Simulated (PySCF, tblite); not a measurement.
# C₂H₆N₂Si₂: diradical character

Wanted: diradical character for C₂H₆N₂Si₂ (`[SiH3]C1=CN[Si]N1`).

Computed with tblite 0.8.0 and PySCF 2.14.0 and routines of our own; the level stands in each step. Atoms count from 0.

## 1. The starting structure

12 atoms, charge 0, high-spin multiplicity 3; geometry from: distance geometry.

## 2. Optimising the geometry with GFN2-xTB, multiplicity 3

Job settings and geometry (Å):

```
{"job": {"kind": "relax", "method": "GFN2-xTB"}, "charge": 0, "multiplicity": 3}
Si    -2.315900    -1.001600    -0.614500
N     -2.133600     0.606100     0.198900
C     -0.751700     0.842900     0.217600
C      0.025500    -0.132600    -0.037000
Si     1.898800     0.034900    -0.048200
N     -0.571700    -1.381200    -0.319300
H     -2.891600     1.220200     0.571200
H     -0.369800     1.871600     0.453200
H      2.407000     0.130600    -1.423100
H      2.497700    -1.101500     0.700500
H      2.333000     1.239000     0.656800
H     -0.127700    -2.328500    -0.356100
```

Started as:

```bash
$ OMP_NUM_THREADS=1 python exch_run.py task.json out
```

The driver reads the jobs from task.json and runs them one after another.

What it wrote:

```text
step      E/eV     max force
  0    -448.79436    8.773
  1    -449.35531    2.253
  2    -449.47369    1.225
  3    -449.62750    1.402
  4    -449.69258    1.093
  5    -449.77921    0.591
  6    -449.78899    0.376
  7    -449.80386    0.382
  8    -449.82078    0.551
  9    -449.83510    0.521
 10    -449.84773    0.288
 11    -449.85456    0.201
 12    -449.85770    0.179
 13    -449.86050    0.194
 14    -449.86318    0.155
 15    -449.86596    0.146
 16    -449.86838    0.140
 17    -449.87008    0.114
 18    -449.87112    0.088
 19    -449.87190    0.085
 20    -449.87278    0.084
 21    -449.87392    0.123
 22    -449.87511    0.115
 23    -449.87594    0.062
 24    -449.87644    0.063
 25    -449.87692    0.059
 26    -449.87754    0.080
 27    -449.87825    0.087
 28    -449.87885    0.072
 29    -449.87928    0.049
 30    -449.87966    0.056
 31    -449.88007    0.062
 32    -449.88047    0.058
 33    -449.88080    0.045
 34    -449.88106    0.041
 35    -449.88132    0.042
 36    -449.88159    0.048
 37    -449.88186    0.043
 38    -449.88208    0.040
 39    -449.88221    0.028
 40    -449.88229    0.024
 41    -449.88236    0.024
 42    -449.88244    0.028
 43    -449.88253    0.034
 44    -449.88261    0.024
 45    -449.88265    0.014
```

Relaxation path: (not every step is listed)

| step | energy from step 0 (eV) | largest force (eV/Å) |
| --- | --- | --- |
| 0 | 0.0000 | 8.7727 |
| 1 | -0.5609 | 2.2532 |
| 2 | -0.6793 | 1.2247 |
| 3 | -0.8331 | 1.4016 |
| 4 | -0.8982 | 1.0930 |
| 5 | -0.9848 | 0.5911 |
| 6 | -0.9946 | 0.3755 |
| 7 | -1.0095 | 0.3824 |
| 8 | -1.0264 | 0.5511 |
| 11 | -1.0602 | 0.2012 |
| 14 | -1.0688 | 0.1546 |
| 17 | -1.0757 | 0.1142 |
| 20 | -1.0784 | 0.0842 |
| 23 | -1.0816 | 0.0616 |
| 26 | -1.0832 | 0.0802 |
| 29 | -1.0849 | 0.0488 |
| 32 | -1.0861 | 0.0584 |
| 35 | -1.0870 | 0.0423 |
| 38 | -1.0877 | 0.0395 |
| 40 | -1.0879 | 0.0237 |
| 41 | -1.0880 | 0.0239 |
| 42 | -1.0881 | 0.0283 |
| 43 | -1.0882 | 0.0341 |
| 44 | -1.0883 | 0.0242 |
| 45 | -1.0883 | 0.0145 |

Distances of close pairs at the start and the end, largest changes first:

| bond | before (Å) | after (Å) | change (Å) |
| --- | --- | --- | --- |
| C2–C3 | 1.273 | 1.394 | +0.121 |
| N1–C2 | 1.402 | 1.330 | -0.072 |
| C3–N5 | 1.413 | 1.367 | -0.046 |
| C2–H7 | 1.122 | 1.078 | -0.044 |
| N5–H11 | 1.047 | 1.009 | -0.037 |
| N1–H6 | 1.044 | 1.008 | -0.036 |
| Si0–N5 | 1.809 | 1.844 | +0.035 |
| C3–Si4 | 1.881 | 1.861 | -0.020 |

The final coordinates are the input of the step that follows.

## 3. Geometry optimisation at PBE0-D3(BJ)/def2-SVP, multiplicity 3

Job settings and geometry (Å):

```
{"job": {"kind": "geom", "xc": "PBE0", "basis": "def2-SVP", "d3": "d3bj", "grid": 1, "mult": 3}, "charge": 0, "multiplicity": 3}
Si    -2.292636    -1.006742    -0.724278
N     -2.110283     0.544970     0.227058
C     -0.826203     0.864060     0.359355
C      0.066480    -0.176402     0.108915
Si     1.912325     0.001869    -0.050861
N     -0.593365    -1.355283    -0.097598
H     -2.796191     1.281500     0.286663
H     -0.505694     1.866852     0.592670
H      2.335229    -0.014626    -1.462235
H      2.547467    -1.157275     0.596757
H      2.302508     1.261766     0.578729
H     -0.037240    -2.112160    -0.467229
```

What it wrote:

```text
step   0  E = -767.45999045  max force = 0.024081
step   1  E = -767.46513658  max force = 0.012059
step   2  E = -767.46623542  max force = 0.008497
step   3  E = -767.46650420  max force = 0.005511
step   4  E = -767.46678108  max force = 0.001500
step   5  E = -767.46682282  max force = 0.001236
step   6  E = -767.46685337  max force = 0.000672
step   7  E = -767.46687351  max force = 0.000346
step   8  E = -767.46687894  max force = 0.000239
optimisation converged
```

Wall time 87 s (1 thread of Arm Neoverse V2, shared host); peak memory 0.52 GiB.

Step by step:

| step | energy from step 0 (eV) | largest force component (eV/Å) |
| --- | --- | --- |
| 0 | 0.0000 | 1.2383 |
| 1 | -0.1400 | 0.6201 |
| 2 | -0.1699 | 0.4369 |
| 3 | -0.1772 | 0.2834 |
| 4 | -0.1848 | 0.0771 |
| 5 | -0.1859 | 0.0636 |
| 6 | -0.1867 | 0.0346 |
| 7 | -0.1873 | 0.0178 |
| 8 | -0.1874 | 0.0123 |

Close pairs (by a distance rule), those that changed most:

| bond | before (Å) | after (Å) | change (Å) |
| --- | --- | --- | --- |
| Si0–N1 | 1.829 | 1.948 | +0.119 |
| Si0–N5 | 1.844 | 1.946 | +0.102 |
| Si4–H10 | 1.461 | 1.492 | +0.031 |
| C2–C3 | 1.394 | 1.417 | +0.024 |
| C3–N5 | 1.367 | 1.344 | -0.023 |
| Si4–H9 | 1.472 | 1.495 | +0.023 |
| Si4–H8 | 1.473 | 1.495 | +0.021 |
| C2–H7 | 1.078 | 1.095 | +0.017 |

The next job starts from the end point, and lists it.

| at the end point | value |
| --- | --- |
| point group (found at 0.08 Å tolerance) | C1 |
| dipole moment (D) | n/a |
| ⟨S²⟩ | 2.013 |

## 4. Relaxing the molecule at PBE0-D3(BJ)/def2-SVP, multiplicity 1 (broken symmetry allowed)

Job settings and geometry (Å):

```
{"job": {"kind": "geom", "xc": "PBE0", "basis": "def2-SVP", "d3": "d3bj", "grid": 1, "mult": 1, "from_first": true, "bs": true}, "charge": 0, "multiplicity": 1}
Si    -2.462658    -1.102418    -0.679402
N     -2.108827     0.578630     0.239101
C     -0.823568     0.871844     0.301947
C      0.063199    -0.196955     0.019687
Si     1.929504     0.003973    -0.035792
N     -0.587963    -1.347771    -0.218623
H     -2.781242     1.322433     0.390650
H     -0.467062     1.875231     0.557670
H      2.431457    -0.016502    -1.443665
H      2.564132    -1.132385     0.698761
H      2.288684     1.303200     0.604638
H     -0.043261    -2.160752    -0.487028
```

What it wrote:

```text
step   0  E = -767.53189706  max force = 0.059180
step   1  E = -767.55622641  max force = 0.038583
step   2  E = -767.54630951  max force = 0.069385
step   3  E = -767.56319007  max force = 0.019601
step   4  E = -767.56323113  max force = 0.020355
step   5  E = -767.56604837  max force = 0.002778
step   6  E = -767.56609356  max force = 0.003124
step   7  E = -767.56615774  max force = 0.000649
step   8  E = -767.56617814  max force = 0.000452
step   9  E = -767.56621970  max force = 0.000889
step  10  E = -767.56624960  max force = 0.000820
step  11  E = -767.56628364  max force = 0.000795
step  12  E = -767.56630228  max force = 0.000469
step  13  E = -767.56630698  max force = 0.000183
optimisation converged
```

Wall time 2.2 min (1 thread of Arm Neoverse V2, shared host); peak memory 0.52 GiB.

The steps of the relaxation: (the energy doesn't fall at every step)

| step | energy from step 0 (eV) | largest force component (eV/Å) |
| --- | --- | --- |
| 0 | 0.0000 | 3.0432 |
| 1 | -0.6620 | 1.9840 |
| 2 | -0.3922 | 3.5679 |
| 3 | -0.8515 | 1.0079 |
| 4 | -0.8526 | 1.0467 |
| 5 | -0.9293 | 0.1429 |
| 6 | -0.9305 | 0.1606 |
| 7 | -0.9323 | 0.0334 |
| 8 | -0.9328 | 0.0232 |
| 9 | -0.9340 | 0.0457 |
| 10 | -0.9348 | 0.0422 |
| 11 | -0.9357 | 0.0409 |
| 12 | -0.9362 | 0.0241 |
| 13 | -0.9363 | 0.0094 |

Distances of close pairs at the start and the end, largest changes first:

| bond | before (Å) | after (Å) | change (Å) |
| --- | --- | --- | --- |
| Si0–N5 | 1.946 | 1.765 | -0.181 |
| Si0–N1 | 1.948 | 1.776 | -0.172 |
| N1–C2 | 1.320 | 1.372 | +0.052 |
| C2–C3 | 1.417 | 1.369 | -0.048 |
| C3–N5 | 1.344 | 1.391 | +0.047 |
| C3–Si4 | 1.878 | 1.861 | -0.017 |
| C2–H7 | 1.095 | 1.091 | -0.004 |
| Si4–H9 | 1.495 | 1.497 | +0.003 |

Where it ended (Å):

| atom | x (Å) | y (Å) | z (Å) |
| --- | --- | --- | --- |
| Si0 | -2.41026 | -1.11519 | -0.36303 |
| N1 | -2.09798 | 0.53652 | 0.20957 |
| C2 | -0.77407 | 0.88044 | 0.31268 |
| C3 | 0.07401 | -0.13059 | -0.05079 |
| Si4 | 1.93069 | -0.01112 | -0.03216 |
| N5 | -0.65194 | -1.25292 | -0.43451 |
| H6 | -2.79808 | 1.22527 | 0.45804 |
| H7 | -0.46981 | 1.87055 | 0.65407 |
| H8 | 2.50606 | -0.25027 | -1.39361 |
| H9 | 2.53360 | -1.03094 | 0.88349 |
| H10 | 2.30614 | 1.35709 | 0.43234 |
| H11 | -0.14595 | -2.08032 | -0.72816 |

| at the end point | value |
| --- | --- |
| point group (found at 0.08 Å tolerance) | Cs |
| dipole moment (D) | n/a |
| ⟨S²⟩ | 0.000 |

## 5. Diradical character: CASSCF and SC-NEVPT2/def2-SVP (2,2), geometry of multiplicity 3

Settings changed since step 4:

```diff
@@ -1,2 +1,2 @@
-{"job": {"kind": "geom", "xc": "PBE0", "basis": "def2-SVP", "d3": "d3bj", "grid": 1, "mult": 1, "from_first": true, "bs": true}, "charge": 0, "multiplicity": 1}
+{"job": {"kind": "cas", "basis": "def2-SVP", "active": "magnetic"}, "charge": 0, "high_spin_multiplicity": 3}
 Si    -2.462658    -1.102418    -0.679402
```

With the program's defaults for keys left out, this is: CASSCF and SC-NEVPT2/def2-SVP spin states, gas phase.

What it wrote:

```text
start orbitals: natural orbitals of the high-spin HF determinant (converged)
active space: 2 electrons in 2 orbitals, 29 closed; orbitals optimised for multiplicities 3 1
macro   0  E = -765.6185333760  dE =  0.000e+00  |g| = 1.193e-01
macro   1  E = -765.6204925253  dE = -1.959e-03  |g| = 5.182e-02
macro   2  E = -765.6208000229  dE = -3.075e-04  |g| = 1.656e-02
macro   3  E = -765.6208382735  dE = -3.825e-05  |g| = 6.882e-03
macro   4  E = -765.6208504861  dE = -1.221e-05  |g| = 3.180e-03
macro   5  E = -765.6208563300  dE = -5.844e-06  |g| = 2.482e-03
macro   6  E = -765.6208607777  dE = -4.448e-06  |g| = 2.143e-03
macro   7  E = -765.6208626796  dE = -1.902e-06  |g| = 1.268e-03
macro   8  E = -765.6208631874  dE = -5.078e-07  |g| = 5.242e-04
macro   9  E = -765.6208632935  dE = -1.061e-07  |g| = 3.308e-04
macro  10  E = -765.6208633261  dE = -3.251e-08  |g| = 2.031e-04
CASSCF converged, mean energy = -765.6208633261
2S+1 = 3  root 0  E(CAS) = -765.59261052  E(NEVPT2) = -766.35833472  occupations 1.000 1.000
2S+1 = 1  root 0  E(CAS) = -765.64911613  E(NEVPT2) = -766.43336809  occupations 1.877 0.123
2S+1 = 1  root 1  E(CAS) = -765.49414845  E(NEVPT2) = -766.32309118  occupations 1.746 0.254
2S+1 = 1  root 2  E(CAS) = -765.33136356  E(NEVPT2) = -766.21165748  occupations 1.989 0.011
D(spin-spin) = -0.0566 cm-1, E/D = 0.043
D(spin-orbit) = 0.0084 cm-1, D(total) = -0.0607 cm-1, E/D = 0.036
```

Run time: 7.3 s. Hardware: 1 thread of Arm Neoverse V2, shared host; peak memory 0.52 GiB.

In short:

| quantity | value |
| --- | --- |
| low less high spin (NEVPT2) | -47.1 kcal/mol |
| diradical index y0 | 0.12 |
| zero-field D | -0.061 cm⁻¹ |

Mulliken spin populations of the high-spin state:

| atom | value (e) |
| --- | --- |
| Si0 | 1.01 |
| N1 | 0.17 |
| C2 | 0.20 |
| C3 | 0.28 |
| Si4 | 0.03 |
| N5 | 0.30 |
| H6 | 0.00 |
| H7 | 0.00 |
| H8 | 0.01 |
| H9 | 0.00 |
| H10 | 0.00 |
| H11 | 0.00 |

## 6. Diradical character: CASSCF and SC-NEVPT2/def2-SVP (4,4), geometry of multiplicity 3

Settings changed since step 5:

```diff
@@ -1,2 +1,2 @@
-{"job": {"kind": "cas", "basis": "def2-SVP", "active": "magnetic"}, "charge": 0, "high_spin_multiplicity": 3}
+{"job": {"kind": "cas", "basis": "def2-SVP", "active": "natural", "max": 4, "thr": 0.006, "orbitals": "average"}, "charge": 0, "high_spin_multiplicity": 3}
 Si    -2.462658    -1.102418    -0.679402
```

With the program's defaults for keys left out, this is: CASSCF and SC-NEVPT2/def2-SVP spin states, gas phase.

What it wrote:

```text
start orbitals: natural orbitals of the high-spin HF determinant (converged)
active space: 4 electrons in 4 orbitals, 28 closed; orbitals optimised for multiplicities 3 1
macro   0  E = -765.6330957727  dE =  0.000e+00  |g| = 1.191e-01
macro   1  E = -765.6362296686  dE = -3.134e-03  |g| = 4.381e-02
macro   2  E = -765.6382983861  dE = -2.069e-03  |g| = 4.510e-02
macro   3  E = -765.6392770341  dE = -9.786e-04  |g| = 7.787e-02
macro   4  E = -765.6405597297  dE = -1.283e-03  |g| = 3.745e-02
macro   5  E = -765.6413960295  dE = -8.363e-04  |g| = 2.169e-02
macro   6  E = -765.6417188783  dE = -3.228e-04  |g| = 2.181e-02
macro   7  E = -765.6419583754  dE = -2.395e-04  |g| = 1.635e-02
macro   8  E = -765.6420542586  dE = -9.588e-05  |g| = 1.110e-02
macro   9  E = -765.6420861226  dE = -3.186e-05  |g| = 6.211e-03
macro  10  E = -765.6420958671  dE = -9.744e-06  |g| = 3.098e-03
macro  11  E = -765.6420982090  dE = -2.342e-06  |g| = 1.734e-03
macro  12  E = -765.6420992969  dE = -1.088e-06  |g| = 1.375e-03
macro  13  E = -765.6420998438  dE = -5.469e-07  |g| = 8.704e-04
macro  14  E = -765.6421000878  dE = -2.440e-07  |g| = 6.364e-04
macro  15  E = -765.6421001642  dE = -7.647e-08  |g| = 2.091e-04
CASSCF converged, mean energy = -765.6421001642
2S+1 = 3  root 0  E(CAS) = -765.61307264  E(NEVPT2) = -766.35567400  occupations 1.948 1.008 0.997 0.046
2S+1 = 3  root 1  E(CAS) = -765.44896857  E(NEVPT2) = -766.21543116  occupations 1.623 1.225 0.816 0.336
2S+1 = 1  root 0  E(CAS) = -765.67112769  E(NEVPT2) = -766.43188723  occupations 1.959 1.860 0.138 0.043
2S+1 = 1  root 1  E(CAS) = -765.51528123  E(NEVPT2) = -766.31829380  occupations 1.962 1.650 0.332 0.057
2S+1 = 1  root 2  E(CAS) = -765.42708719  E(NEVPT2) = -766.20571388  occupations 1.705 1.157 0.852 0.286
D(spin-spin) = -0.0523 cm-1, E/D = 0.103
D(spin-orbit) = -0.0006 cm-1, D(total) = -0.0523 cm-1, E/D = 0.103
```

It took 4.7 s on 1 thread of Arm Neoverse V2, shared host; peak memory 0.52 GiB.

In short:

| quantity | value |
| --- | --- |
| low less high spin (NEVPT2) | -47.8 kcal/mol |
| diradical index y0 | 0.14 |
| zero-field D | -0.052 cm⁻¹ |

## 7. Diradical character: HF/def2-SVP, geometry of multiplicity 3

Settings changed since step 6:

```diff
@@ -1,2 +1,2 @@
-{"job": {"kind": "cas", "basis": "def2-SVP", "active": "natural", "max": 4, "thr": 0.006, "orbitals": "average"}, "charge": 0, "high_spin_multiplicity": 3}
+{"job": {"kind": "bs", "xc": "HF", "basis": "def2-SVP", "rks": true, "grid": 1}, "charge": 0, "high_spin_multiplicity": 3}
 Si    -2.462658    -1.102418    -0.679402
```

With the program's defaults for keys left out, this is: HF/def2-SVP high-spin, broken-symmetry and restricted single points, gas phase.

What it wrote:

```text
high-spin state, multiplicity 3
final grid: 100488 points
cycle   1  E = -765.5111181905  dE =  8.686e-01  |g| = 3.271e-01  |ddm| = 2.597e+00
cycle   2  E = -765.5901780381  dE = -7.906e-02  |g| = 1.347e-01  |ddm| = 5.260e-01
cycle   3  E = -765.6018430830  dE = -1.167e-02  |g| = 5.895e-02  |ddm| = 2.202e-01
cycle   4  E = -765.6050012373  dE = -3.158e-03  |g| = 1.932e-02  |ddm| = 1.086e-01
cycle   5  E = -765.6055576001  dE = -5.564e-04  |g| = 1.182e-02  |ddm| = 4.042e-02
cycle   6  E = -765.6059838613  dE = -4.263e-04  |g| = 7.626e-03  |ddm| = 4.290e-02
cycle   7  E = -765.6062049146  dE = -2.211e-04  |g| = 3.855e-03  |ddm| = 3.689e-02
cycle   8  E = -765.6062676364  dE = -6.272e-05  |g| = 1.787e-03  |ddm| = 2.047e-02
cycle   9  E = -765.6062788369  dE = -1.120e-05  |g| = 8.190e-04  |ddm| = 7.874e-03
cycle  10  E = -765.6062809584  dE = -2.122e-06  |g| = 4.819e-04  |ddm| = 3.400e-03
cycle  11  E = -765.6062816320  dE = -6.735e-07  |g| = 2.321e-04  |ddm| = 2.155e-03
cycle  12  E = -765.6062818602  dE = -2.283e-07  |g| = 1.314e-04  |ddm| = 1.329e-03
cycle  13  E = -765.6062819258  dE = -6.557e-08  |g| = 9.345e-05  |ddm| = 5.556e-04
cycle  14  E = -765.6062819662  dE = -4.039e-08  |g| = 5.651e-05  |ddm| = 5.447e-04
cycle  15  E = -765.6062819828  dE = -1.663e-08  |g| = 3.695e-05  |ddm| = 3.429e-04
cycle  16  E = -765.6062819891  dE = -6.268e-09  |g| = 2.707e-05  |ddm| = 1.868e-04
converged SCF energy = -765.6062819891

broken-symmetry state, M_S = 0, start: spins of the second site flipped
final grid: 48256 points
cycle   1  E = -765.6209791791  dE = -3.167e-02  |g| = 5.509e-02  |ddm| = 3.069e-01
cycle   2  E = -765.6312782409  dE = -1.030e-02  |g| = 3.469e-02  |ddm| = 1.773e-01
cycle   3  E = -765.6373538952  dE = -6.076e-03  |g| = 2.351e-02  |ddm| = 1.660e-01
cycle   4  E = -765.6399209687  dE = -2.567e-03  |g| = 1.700e-02  |ddm| = 1.070e-01
cycle   5  E = -765.6420741737  dE = -2.153e-03  |g| = 7.399e-03  |ddm| = 1.556e-01
cycle   6  E = -765.6424120379  dE = -3.379e-04  |g| = 5.005e-03  |ddm| = 5.359e-02
cycle   7  E = -765.6425339892  dE = -1.220e-04  |g| = 3.824e-03  |ddm| = 2.441e-02
cycle   8  E = -765.6426538221  dE = -1.198e-04  |g| = 2.582e-03  |ddm| = 3.315e-02
cycle   9  E = -765.6427281634  dE = -7.434e-05  |g| = 1.776e-03  |ddm| = 3.166e-02
cycle  10  E = -765.6427549695  dE = -2.681e-05  |g| = 1.192e-03  |ddm| = 1.666e-02
cycle  11  E = -765.6427701939  dE = -1.522e-05  |g| = 6.099e-04  |ddm| = 1.793e-02
cycle  12  E = -765.6427735578  dE = -3.364e-06  |g| = 2.616e-04  |ddm| = 1.004e-02
cycle  13  E = -765.6427738688  dE = -3.110e-07  |g| = 1.502e-04  |ddm| = 1.589e-03
cycle  14  E = -765.6427739774  dE = -1.086e-07  |g| = 1.052e-04  |ddm| = 1.110e-03
cycle  15  E = -765.6427740235  dE = -4.608e-08  |g| = 8.324e-05  |ddm| = 4.251e-04
cycle  16  E = -765.6427740678  dE = -4.435e-08  |g| = 5.819e-05  |ddm| = 6.957e-04
cycle  17  E = -765.6427740913  dE = -2.351e-08  |g| = 4.528e-05  |ddm| = 4.911e-04
cycle  18  E = -765.6427741048  dE = -1.352e-08  |g| = 3.048e-05  |ddm| = 3.689e-04
cycle  19  E = -765.6427741123  dE = -7.410e-09  |g| = 2.385e-05  |ddm| = 2.559e-04
converged SCF energy = -765.6427741123

<S^2> high spin = 2.0684, broken symmetry = 0.3983
E(HS) - E(BS) = 8009.10 cm-1
J_noodleman = -8009.10 cm-1
J_unprojected = -4004.55 cm-1
J_yamaguchi = -4795.67 cm-1

restricted closed-shell singlet
final grid: 48256 points
cycle   1  E = -765.6290762631  dE = -1.798e-02  |g| = 1.984e-01  |ddm| = 6.822e-01
cycle   2  E = -765.6351339142  dE = -6.058e-03  |g| = 1.444e-01  |ddm| = 3.742e-01
cycle   3  E = -765.6408046990  dE = -5.671e-03  |g| = 1.338e-02  |ddm| = 1.526e-01
cycle   4  E = -765.6409090668  dE = -1.044e-04  |g| = 6.853e-03  |ddm| = 2.742e-02
cycle   5  E = -765.6409630534  dE = -5.399e-05  |g| = 2.977e-03  |ddm| = 2.500e-02
cycle   6  E = -765.6409743547  dE = -1.130e-05  |g| = 1.523e-03  |ddm| = 1.050e-02
cycle   7  E = -765.6409780168  dE = -3.662e-06  |g| = 6.693e-04  |ddm| = 7.200e-03
cycle   8  E = -765.6409784539  dE = -4.371e-07  |g| = 2.425e-04  |ddm| = 2.245e-03
cycle   9  E = -765.6409785386  dE = -8.467e-08  |g| = 9.980e-05  |ddm| = 9.845e-04
cycle  10  E = -765.6409785572  dE = -1.865e-08  |g| = 4.422e-05  |ddm| = 5.126e-04
cycle  11  E = -765.6409785602  dE = -2.998e-09  |g| = 1.504e-05  |ddm| = 2.209e-04
converged SCF energy = -765.6409785602
```

It took 5.3 s on 1 thread of Arm Neoverse V2, shared host; peak memory 0.52 GiB.

J and the spin gap of this run are not to be taken as properties: the broken-symmetry state has ⟨S²⟩ 0.40 where antiparallel sites give about 1.0, so the electrons meant to stay apart are largely paired.

From this job:

| quantity | value |
| --- | --- |
| closed shell less high spin | -21.8 kcal/mol |

(Part 1 of 4 ends here.)
